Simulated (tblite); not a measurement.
# C2H9BGe (SMILES C[B](C)[GeH3]): IPEA1-xTB

Aim: the electronic atomisation energy of C2H9BGe at IPEA1-xTB, from 5 runs. 

Program for the calculation: tblite 0.8.0.

14 further runs of the same task are left out: 14 set aside as unsound or not needed.

## 1. The structure to begin with

The species is C2H9BGe (13 atoms), meant as a singlet with charge 0. SMILES: `C[B](C)[GeH3]`. Geometry: relaxed at PBE0-D4/def2-TZVP.

Bond lengths: C1–B2 1.558 Å, B2–C3 1.559 Å, B2–Ge4 2.080 Å, C1–H5 1.092 Å, C1–H6 1.103 Å, C1–H7 1.094 Å, C3–H8 1.094 Å, C3–H9 1.103 Å, C3–H10 1.092 Å, Ge4–H11 1.544 Å, Ge4–H12 1.542 Å, Ge4–H13 1.544 Å. Some angles: C1–B2–C3 121.3°, C1–B2–Ge4 120.1°, C3–B2–Ge4 118.7°, B2–C1–H5 114.8°, B2–C1–H6 105.0°, B2–C1–H7 114.5°, B2–C3–H8 113.9°, B2–C3–H9 104.7°, B2–C3–H10 115.7°, B2–Ge4–H11 111.1°.

## 2. Energy and gradient at IPEA1-xTB

geom.xyz

```xyz
13

C     -0.180900     1.601600    -0.483700
B      0.114100     0.171700     0.059900
C      1.273500    -0.087300     1.069500
Ge    -1.045500    -1.439200    -0.561700
H     -0.538700     1.635100    -1.515300
H     -1.023200     1.970100     0.125200
H      0.636500     2.315700    -0.348800
H      1.561600     0.795000     1.648700
H      2.143200    -0.334300     0.438300
H      1.138900    -0.940500     1.737400
H     -1.773900    -2.093200     0.632700
H     -2.120200    -1.081800    -1.608800
H     -0.164900    -2.547800    -1.178500
```

run.py

```python
"""IPEA1-xTB energy and gradient"""
import json
import numpy as np
from tblite.interface import Calculator
from tblite.interface import symbols_to_numbers

symbols = list(map(str, np.loadtxt("geom.xyz", skiprows=2, usecols=0, dtype=str, ndmin=1)))
numbers = np.array(symbols_to_numbers(symbols))
positions = np.loadtxt("geom.xyz", skiprows=2, usecols=(1, 2, 3), ndmin=2) / 0.5291772

calc = Calculator("IPEA1-xTB", numbers, positions, charge=0, uhf=0)
calc.set("verbosity", 0)
calc.set("accuracy", 0.1)
calc.add("spin-polarization", 1.0)
result = calc.singlepoint()

print(f"Energy: {result.get('energy'):.8f} Eh")
eps = np.atleast_2d(result.get("orbital-energies")) * 27.211386
occ = np.atleast_2d(result.get("orbital-occupations"))
filled = occ.sum(axis=0) if eps.shape[0] == 1 else occ[0]
homo = np.nonzero(filled > 0.5)[0].max()
print(f"HOMO {eps[0, homo]:.4f} eV")
if homo + 1 < eps.shape[1]:
    print(f"LUMO {eps[0, homo + 1]:.4f} eV, gap {eps[0, homo + 1] - eps[0, homo]:.4f} eV")
mu = result.get("dipole") * 2.541746
print(f"Dipole moment: {np.linalg.norm(mu):.4f} D, components " + " ".join(f"{c:.4f}" for c in mu))
q = result.get("charges")
g = result.get("gradient")
print("atom     charge      dE/dx        dE/dy        dE/dz   (Eh/bohr)")
for i, s in enumerate(symbols):
    print(f"{s:<2}{i + 1:<3} {q[i]:9.4f} {g[i, 0]:12.7f} {g[i, 1]:12.7f} {g[i, 2]:12.7f}")
print(f"gradient norm {np.linalg.norm(g):.6f} Eh/bohr")
out = {k: np.asarray(result.get(k)).tolist() for k in ("energy", "gradient", "charges", "dipole", "orbital-energies", "orbital-occupations")}
out.update(symbols=symbols, positions=(positions * 0.529177210903).tolist())
json.dump(out, open("results.json", "w"))
```

On the command line:

```bash
$ python run.py
```

Output:

```text
Energy: -13.71893678 Eh
HOMO -13.0133 eV
LUMO -8.4552 eV, gap 4.5582 eV
Dipole moment: 3.6061 D, components 2.0301 2.7811 1.0716
atom     charge      dE/dx        dE/dy        dE/dz   (Eh/bohr)
C 1     -0.0765   -0.0039923   -0.0085882    0.0008506
B 2      0.0231    0.0138610    0.0180279    0.0075359
C 3     -0.0767   -0.0060262   -0.0042669   -0.0060576
Ge4     -0.5063    0.0038471    0.0064177    0.0014461
H 5      0.0720    0.0028105   -0.0044259    0.0076594
H 6      0.0937    0.0048394   -0.0042874   -0.0011750
H 7      0.0525    0.0020362   -0.0039856    0.0022408
H 8      0.0552   -0.0035187    0.0020599   -0.0031631
H 9      0.0904   -0.0058655    0.0020660    0.0002208
H 10     0.0693   -0.0025791    0.0056893   -0.0069249
H 11     0.0693   -0.0093009   -0.0052614    0.0212946
H 12     0.0633   -0.0140716    0.0099142   -0.0146917
H 13     0.0708    0.0179601   -0.0133594   -0.0092360
gradient norm 0.052787 Eh/bohr
```

It took 0.37 s on 1 thread of Intel Xeon at 2.50GHz (Skylake/Cascade Lake), shared host.

## 3. The B atom: the energy at IPEA1-xTB

xtb_job.py

```python
# IPEA1-xTB single point
import json
import numpy as np
from tblite.interface import Calculator

symbols = ["B"]
numbers = np.array([5])
positions = np.array([  # bohr
    [0.000000, 0.000000, 0.000000],
])

xtb = Calculator("IPEA1-xTB", numbers, positions, charge=0, uhf=1)
xtb.set("verbosity", 0)
xtb.set("accuracy", 0.1)
xtb.add("spin-polarization", 1.0)
wfn = xtb.singlepoint()

print(f"Total energy: {wfn.get('energy') * 627.5095:.8f} kcal/mol")
eps = np.atleast_2d(wfn.get("orbital-energies")) * 27.211386
occ = np.atleast_2d(wfn.get("orbital-occupations"))
filled = occ.sum(axis=0) if eps.shape[0] == 1 else occ[0]
homo = np.nonzero(filled > 0.5)[0].max()
print(f"HOMO {eps[0, homo]:.4f} eV")
if homo + 1 < eps.shape[1]:
    print(f"LUMO {eps[0, homo + 1]:.4f} eV, gap {eps[0, homo + 1] - eps[0, homo]:.4f} eV")
mu = wfn.get("dipole") * 2.541746
print(f"Dipole moment: {np.linalg.norm(mu):.4f} D, components " + " ".join(f"{c:.4f}" for c in mu))
q = wfn.get("charges")
print("Charges:", " ".join(f"{s}{i + 1}={c:+.4f}" for i, (s, c) in enumerate(zip(symbols, q))))
out = {k: np.asarray(wfn.get(k)).tolist() for k in ("energy", "gradient", "charges", "dipole", "orbital-energies", "orbital-occupations")}
out.update(symbols=symbols, positions=(positions * 0.529177210903).tolist())
json.dump(out, open("results.json", "w"))
```

Run the same way, it converges to -1.18772 Eh (log not shown).

## 4. The C atom: the energy at IPEA1-xTB

molecule.xyz

```xyz
1

C      0.000000     0.000000     0.000000
```

calc.py

```python
import json
import numpy as np
from ase.io import read
from tblite.ase import TBLite
from ase.units import Debye

atoms = read("molecule.xyz")
start = atoms.get_positions()

atoms.calc = TBLite(
    method="IPEA1-xTB",
    multiplicity=3,
    accuracy=0.1,
    spin_polarization=1.0,
)
print(f"E: {atoms.get_potential_energy():.6f} eV")
print(f"Dipole: {np.linalg.norm(atoms.get_dipole_moment()) / Debye:.4f} D")
for a, q in zip(atoms, atoms.get_charges()):
    print(f"{a.symbol}{a.index + 1} {q:+.4f}")
json.dump(dict(energy=atoms.get_potential_energy(), forces=atoms.get_forces().tolist(), dipole=atoms.get_dipole_moment().tolist(), charges=atoms.get_charges().tolist(),
               symbols=atoms.get_chemical_symbols(), start=start.tolist(), final=atoms.positions.tolist()), open("results.json", "w"))
```

Run the same way, it converges to -1.93940 Eh (log not shown).

## 5. The Ge atom: the energy at IPEA1-xTB

input.xyz

```xyz
1

Ge     0.000000     0.000000     0.000000
```

calc.py

```python
# IPEA1-xTB single point
import json
import numpy as np
from tblite.interface import Calculator
from tblite.interface import symbols_to_numbers

symbols = list(map(str, np.loadtxt("input.xyz", skiprows=2, usecols=0, dtype=str, ndmin=1)))
numbers = np.array(symbols_to_numbers(symbols))
positions = np.loadtxt("input.xyz", skiprows=2, usecols=(1, 2, 3), ndmin=2) / 0.5291772

xtb = Calculator("IPEA1-xTB", numbers, positions, charge=0, uhf=2)
xtb.set("verbosity", 0)
xtb.set("accuracy", 0.1)
xtb.add("spin-polarization", 1.0)
result = xtb.singlepoint()

print(f"Total energy: {result.get('energy'):.8f} Eh")
eps = np.atleast_2d(result.get("orbital-energies")) * 27.211386
occ = np.atleast_2d(result.get("orbital-occupations"))
filled = occ.sum(axis=0) if eps.shape[0] == 1 else occ[0]
homo = np.nonzero(filled > 0.5)[0].max()
print("  MO   occupation   energy/eV")
for i in range(max(0, homo - 4), min(eps.shape[1], homo + 5)):
    print(f"{i + 1:4d} {filled[i]:10.4f} {eps[0, i]:12.4f}")
mu = result.get("dipole") * 2.541746
print(f"|mu|: {np.linalg.norm(mu):.4f} D, components " + " ".join(f"{c:.4f}" for c in mu))
q = result.get("charges")
print("Charges:", " ".join(f"{s}{i + 1}={c:+.4f}" for i, (s, c) in enumerate(zip(symbols, q))))
out = {k: np.asarray(result.get(k)).tolist() for k in ("energy", "gradient", "charges", "dipole", "orbital-energies", "orbital-occupations")}
out.update(symbols=symbols, positions=(positions * 0.529177210903).tolist())
json.dump(out, open("results.json", "w"))
```

Run the same way, it converges to -1.92851 Eh (log not shown).

## 6. The H atom: a single-point energy at IPEA1-xTB

job.py

```python
import json
import numpy as np
from tblite.interface import Calculator

symbols = ["H"]
numbers = np.array([1])
positions = np.array([  # bohr
    [0.000000, 0.000000, 0.000000],
])

xtb = Calculator("IPEA1-xTB", numbers, positions, charge=0, uhf=1)
xtb.set("verbosity", 0)
xtb.set("accuracy", 0.1)
xtb.add("spin-polarization", 1.0)
res = xtb.singlepoint()

print(f"total energy: {res.get('energy') * 27.211386:.8f} eV")
eps = np.atleast_2d(res.get("orbital-energies")) * 27.211386
occ = np.atleast_2d(res.get("orbital-occupations"))
filled = occ.sum(axis=0) if eps.shape[0] == 1 else occ[0]
homo = np.nonzero(filled > 0.5)[0].max()
print("  MO   occupation   energy/eV")
for i in range(max(0, homo - 4), min(eps.shape[1], homo + 5)):
    print(f"{i + 1:4d} {filled[i]:10.4f} {eps[0, i]:12.4f}")
mu = res.get("dipole") * 2.541746
print(f"|mu|: {np.linalg.norm(mu):.4f} D, components " + " ".join(f"{c:.4f}" for c in mu))
q = res.get("charges")
print("Charges:", " ".join(f"{s}{i + 1}={c:+.4f}" for i, (s, c) in enumerate(zip(symbols, q))))
out = {k: np.asarray(res.get(k)).tolist() for k in ("energy", "gradient", "charges", "dipole", "orbital-energies", "orbital-occupations")}
out.update(symbols=symbols, positions=(positions * 0.529177210903).tolist())
json.dump(out, open("results.json", "w"))
```

Run the same way, it converges to -0.42249 Eh (log not shown).

## 7. What came out

Level: IPEA1-xTB.

| quantity | value |
| --- | --- |
| molecule: total energy | -13.71894 Eh |
| molecule: dipole moment | 3.61 D |
| molecule: HOMO energy | -13.01 eV |
| molecule: LUMO energy | -8.46 eV |
| molecule: HOMO–LUMO gap | 4.56 eV |
| molecule: largest force on an atom | 1.245 eV/Å |
| B atom: total energy | -1.18772 Eh |
| B atom: dipole moment | 0.00 D |
| B atom: HOMO energy (as the program lists it) | -13.08 eV |
| B atom: LUMO energy (as the program lists it) | -7.58 eV |
| B atom: largest force on an atom | 0.000 eV/Å |
| C atom: total energy | -1.93940 Eh |
| C atom: dipole moment | 0.00 D |
| C atom: largest force on an atom | 0.000 eV/Å |
| Ge atom: total energy | -1.92851 Eh |
| Ge atom: dipole moment | 0.00 D |
| Ge atom: HOMO energy (as the program lists it) | -10.79 eV |
| Ge atom: LUMO energy (as the program lists it) | -4.92 eV |
| Ge atom: largest force on an atom | 0.000 eV/Å |
| H atom: total energy | -0.42249 Eh |
| H atom: dipole moment | 0.00 D |
| H atom: HOMO energy (as the program lists it) | -12.47 eV |
| H atom: largest force on an atom | 0.000 eV/Å |
| electronic atomisation energy | 79.499 eV |

What this shows: Taking the molecule apart into free atoms costs 79.50 eV (7670 kJ/mol), before zero-point energy and without spin-orbit coupling. The largest force (molecule) is 1.25 eV/Å: the shape isn't a stationary point for this species at this level. Tight-binding and semi-empirical models aren't fitted to free atoms, so this value can be far from the true one.
